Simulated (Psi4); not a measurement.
# CCSD/def2-SVPD run of CHBrClF (bromochlorofluoromethane)

Aim: the energy change on altering one bond length of CHBrClF (bromochlorofluoromethane) at CCSD/def2-SVPD, from 2 runs. The job is set up through a QCSchema input.

Program for the calculation: Psi4 1.11.

### 1 The molecule

CHBrClF has 5 atoms, charge 0, and is taken as a singlet. As SMILES, `FC(Cl)Br`. The coordinates come from a PBE0-D4/def2-TZVP relaxation.

Bond lengths: F1–C2 1.339 Å, C2–Cl3 1.753 Å, C2–Br4 1.934 Å, C2–H5 1.087 Å. Angles: F1–C2–Cl3 109.8°, F1–C2–Br4 109.3°, Cl3–C2–Br4 111.8°, F1–C2–H5 109.9°, Cl3–C2–H5 108.8°, Br4–C2–H5 107.2°.

### 2 A single-point energy at CCSD/def2-SVPD

job.json

```json
{
  "schema_name": "qcschema_input",
  "schema_version": 1,
  "molecule": {
    "schema_name": "qcschema_molecule",
    "schema_version": 2,
    "symbols": ["F", "C", "Cl", "Br", "H"],
    "geometry": [-0.88609258, 0.31539529, 2.44284896, 0.09373042, 0.19615357, 0.11281665, 2.63824664, -1.92430811, 0.07332137, -2.52032773, -0.77667744, -2.24877409, 0.76874059, 2.05016387, -0.45825859],
    "molecular_charge": 0,
    "molecular_multiplicity": 1,
    "fix_symmetry": "c1",
    "fix_com": true,
    "fix_orientation": true
  },
  "driver": "energy",
  "model": {
    "method": "ccsd",
    "basis": "def2-SVPD"
  },
  "keywords": {
    "reference": "rhf",
    "puream": true,
    "e_convergence": 1e-09,
    "d_convergence": 1e-08,
    "scf_type": "pk",
    "num_frozen_docc": 16
  }
}
```

The run is started by

```console
$ psi4 --qcschema job.json -n 1 --memory 1600MB
```

stdout:

```text
[...]
  Running in c1 symmetry.
[...]
  Nuclear repulsion =  323.077509794036303
[...]
  Multiplicity = 1
[...]
  Nalpha       = 34
  Nbeta        = 34
[...]
    Number of basis functions: 119
[...]
   @RHF iter   1: -3168.95900534696966   -1.62626e+00   9.56794e-03 ADIIS/DIIS
[...]
   @RHF iter  12: -3169.22710485225889   -1.77351e-11   5.25672e-09 DIIS
[...]
    Orbital Energies [Eh]
    ---------------------
    Doubly Occupied:
       1A   -490.004257     2A   -104.838901     3A    -65.171632
       4A    -58.543834     5A    -58.542100     6A    -58.542078
       7A    -26.349768     8A    -11.462503     9A    -10.599291
      10A     -9.862650    11A     -8.074417    12A     -8.070718
      13A     -8.070617    14A     -7.479569    15A     -7.470006
      16A     -7.469911    17A     -3.222417    18A     -3.218020
      19A     -3.217944    20A     -3.207370    21A     -3.207369
      22A     -1.654484    23A     -1.183884    24A     -1.061026
      25A     -0.910010    26A     -0.787981    27A     -0.747397
      28A     -0.726498    29A     -0.601648    30A     -0.558039
      31A     -0.496877    32A     -0.472675    33A     -0.441283
      34A     -0.432737
[...]
  @RHF Final Energy: -3169.22710485225889
   => Energetics <=
    Nuclear Repulsion Energy =            323.0775097940363025
    One-Electron Energy =               -5051.2094036634698568
    Two-Electron Energy =                1558.9047890171746076
    Total Energy =                      -3169.2271048522593446
[...]
 Multipole Moments:
 ------------------------------------------------------------------------------------
     Multipole            Electronic (a.u.)      Nuclear  (a.u.)        Total (a.u.)
 ------------------------------------------------------------------------------------
 L = 1.  Multiply by 2.5417464519 to convert [e a0] to [Debye]
 Dipole X            :         50.2092676          -50.0049878            0.2042798
 Dipole Y            :         54.2587248          -53.8313054            0.4274194
 Dipole Z            :         54.9995300          -55.2563479           -0.2568179
 Magnitude           :                                                    0.5388627
[...]
      * MP2 total energy                      = -3169.949609391180275
[...]
      * CCSD total energy                     = -3169.970107987039228
[...]
```

The result, in JSON:

```text
{
 "driver": "energy",
 "model": {
  "method": "ccsd",
  "basis": "def2-SVPD"
 },
 "success": true,
 "return_result": -3169.9701079870392,
 "properties": {
  "calcinfo_nbasis": 119,
  "calcinfo_nmo": 119,
  "calcinfo_nalpha": 34,
  "calcinfo_nbeta": 34,
  "calcinfo_natom": 5,
  "nuclear_repulsion_energy": 323.0775097940363,
  "return_energy": -3169.9701079870392,
  "scf_one_electron_energy": -5051.20940366347,
  "scf_two_electron_energy": 1558.9047890171746,
  "scf_dipole_moment": [0.20427982555111157, 0.42741939849581456, -0.2568178641277683],
  "scf_total_energy": -3169.227104852259,
  "scf_iterations": 12,
  "mp2_same_spin_correlation_energy": -0.20778220626315214,
  "mp2_opposite_spin_correlation_energy": -0.5147223326464008,
  "mp2_singles_energy": -9.464382226710883e-26,
  "mp2_doubles_energy": -0.7225045389095529,
  "mp2_correlation_energy": -0.7225045389095529,
  "mp2_total_energy": -3169.9496093911803,
  "ccsd_same_spin_correlation_energy": -0.18928086762593066,
  "ccsd_opposite_spin_correlation_energy": -0.5537222671427107,
  "ccsd_singles_energy": 0.0,
  "ccsd_doubles_energy": -0.7430031347686413,
  "ccsd_correlation_energy": -0.7430031347686422,
  "ccsd_total_energy": -3169.9701079870392,
  "ccsd_iterations": 17
 }
}
```

Run time: 1.7 min. Hardware: 1 thread of AMD EPYC 7R43 (Zen 3), shared host; peak memory 1.3 GiB.

### 3 The distorted shape

chbrclf.json

```json
{
 "schema_name": "qcschema_input",
 "schema_version": 1,
 "molecule": {
  "schema_name": "qcschema_molecule",
  "schema_version": 2,
  "symbols": ["F", "C", "Cl", "Br", "H"],
  "geometry": [-1.08856918, -0.2407341, 2.61414886, -0.10874618, -0.35997582, 0.28411654, 2.43577005, -2.4804375, 0.24462127, -2.72280433, -1.33280683, -2.07747419, 0.76874059, 2.05016387, -0.45825859],
  "molecular_charge": 0,
  "molecular_multiplicity": 1,
  "fix_symmetry": "c1",
  "fix_com": true,
  "fix_orientation": true
 },
 "driver": "energy",
 "model": {
  "method": "ccsd",
  "basis": "def2-SVPD"
 },
 "keywords": {
  "puream": true,
  "e_convergence": 1e-09,
  "d_convergence": 1e-08,
  "scf_type": "pk",
  "num_frozen_docc": 16
 }
}
```

The run is started by

```console
$ psi4 --qcschema chbrclf.json -n 1 --memory 1600MB
```

stdout:

```text
[...]
  Running in c1 symmetry.
[...]
  Nuclear repulsion =  321.138514966220100
[...]
  Multiplicity = 1
[...]
  Nalpha       = 34
  Nbeta        = 34
[...]
    Number of basis functions: 119
[...]
   @RHF iter   1: -3168.89830525482739   -1.73848e+00   9.67536e-03 ADIIS/DIIS
[...]
   @RHF iter  12: -3169.18247422405148   -4.45652e-11   7.50587e-09 DIIS
[...]
    Orbital Energies [Eh]
    ---------------------
    Doubly Occupied:
       1A   -490.005709     2A   -104.840957     3A    -65.173007
       4A    -58.545238     5A    -58.543454     6A    -58.543433
       7A    -26.354078     8A    -11.486110     9A    -10.601133
      10A     -9.863993    11A     -8.076258    12A     -8.072517
      13A     -8.072426    14A     -7.481008    15A     -7.471250
      16A     -7.471156    17A     -3.223918    18A     -3.219428
      19A     -3.219359    20A     -3.208527    21A     -3.208527
      22A     -1.656881    23A     -1.180170    24A     -1.059328
      25A     -0.888529    26A     -0.760193    27A     -0.749721
      28A     -0.716956    29A     -0.573892    30A     -0.558077
      31A     -0.497214    32A     -0.462591    33A     -0.436534
      34A     -0.430646
[...]
  @RHF Final Energy: -3169.18247422405148
   => Energetics <=
    Nuclear Repulsion Energy =            321.1385149662201002
    One-Electron Energy =               -5047.3375386024972613
    Two-Electron Energy =                1557.0165494122256860
    Total Energy =                      -3169.1824742240514752
[...]
 Multipole Moments:
 ------------------------------------------------------------------------------------
     Multipole            Electronic (a.u.)      Nuclear  (a.u.)        Total (a.u.)
 ------------------------------------------------------------------------------------
 L = 1.  Multiply by 2.5417464519 to convert [e a0] to [Debye]
 Dipole X            :         63.7690938          -63.5709198            0.1981740
 Dipole Y            :         91.4950965          -91.0919745            0.4031220
 Dipole Z            :         43.5140319          -43.7792547           -0.2652227
 Magnitude           :                                                    0.5216544
[...]
      * MP2 total energy                      = -3169.912589942628074
[...]
      * CCSD total energy                     = -3169.933407225466453
[...]
```

The result, in JSON:

```text
{
 "driver": "energy",
 "model": {
  "method": "ccsd",
  "basis": "def2-SVPD"
 },
 "success": true,
 "return_result": -3169.9334072254665,
 "properties": {
  "calcinfo_nbasis": 119,
  "calcinfo_nmo": 119,
  "calcinfo_nalpha": 34,
  "calcinfo_nbeta": 34,
  "calcinfo_natom": 5,
  "nuclear_repulsion_energy": 321.1385149662201,
  "return_energy": -3169.9334072254665,
  "scf_one_electron_energy": -5047.337538602497,
  "scf_two_electron_energy": 1557.0165494122257,
  "scf_dipole_moment": [0.19817395606256127, 0.4031219729471047, -0.26522272335287056],
  "scf_total_energy": -3169.1824742240515,
  "scf_iterations": 12,
  "mp2_same_spin_correlation_energy": -0.20937092778625543,
  "mp2_opposite_spin_correlation_energy": -0.5207447908216833,
  "mp2_singles_energy": -8.767540582487614e-26,
  "mp2_doubles_energy": -0.7301157186079388,
  "mp2_correlation_energy": -0.7301157186079388,
  "mp2_total_energy": -3169.912589942628,
  "ccsd_same_spin_correlation_energy": -0.18959671053860783,
  "ccsd_opposite_spin_correlation_energy": -0.5613362909076146,
  "ccsd_singles_energy": 0.0,
  "ccsd_doubles_energy": -0.7509330014462224,
  "ccsd_correlation_energy": -0.750933001446222,
  "ccsd_total_energy": -3169.9334072254665,
  "ccsd_iterations": 17
 }
}
```

Run time: 98 s. Hardware: 1 thread of AMD EPYC 7R43 (Zen 3), shared host; peak memory 1.3 GiB.

### 4 Outcome

At CCSD/def2-SVPD, 16 core orbitals frozen:

| quantity | value |
| --- | --- |
| first shape: total energy | -3169.97011 Eh |
| first shape: HOMO energy (Hartree–Fock orbitals) | -11.78 eV |
| first shape: LUMO energy (Hartree–Fock orbitals) | 1.85 eV |
| first shape: HOMO–LUMO gap (Hartree–Fock orbitals) | 13.63 eV |
| first shape: correlation energy (16 core orbitals frozen) | -743.0 mEh |
| first shape: T1 diagnostic | 0.010 |
| distorted shape: total energy | -3169.93341 Eh |
| distorted shape: HOMO energy (Hartree–Fock orbitals) | -11.72 eV |
| distorted shape: LUMO energy (Hartree–Fock orbitals) | 1.67 eV |
| distorted shape: HOMO–LUMO gap (Hartree–Fock orbitals) | 13.39 eV |
| distorted shape: correlation energy (16 core orbitals frozen) | -750.9 mEh |
| distorted shape: T1 diagnostic | 0.011 |
| energy change with the C2–H5 bond stretched from 1.087 to 1.413 Å | 0.999 eV |

What this shows: With the C2–H5 bond stretched from 1.087 to 1.413 Å the energy rises by 1.00 eV (96.4 kJ/mol). The first shape isn't relaxed at this level, so the change isn't measured from a minimum.
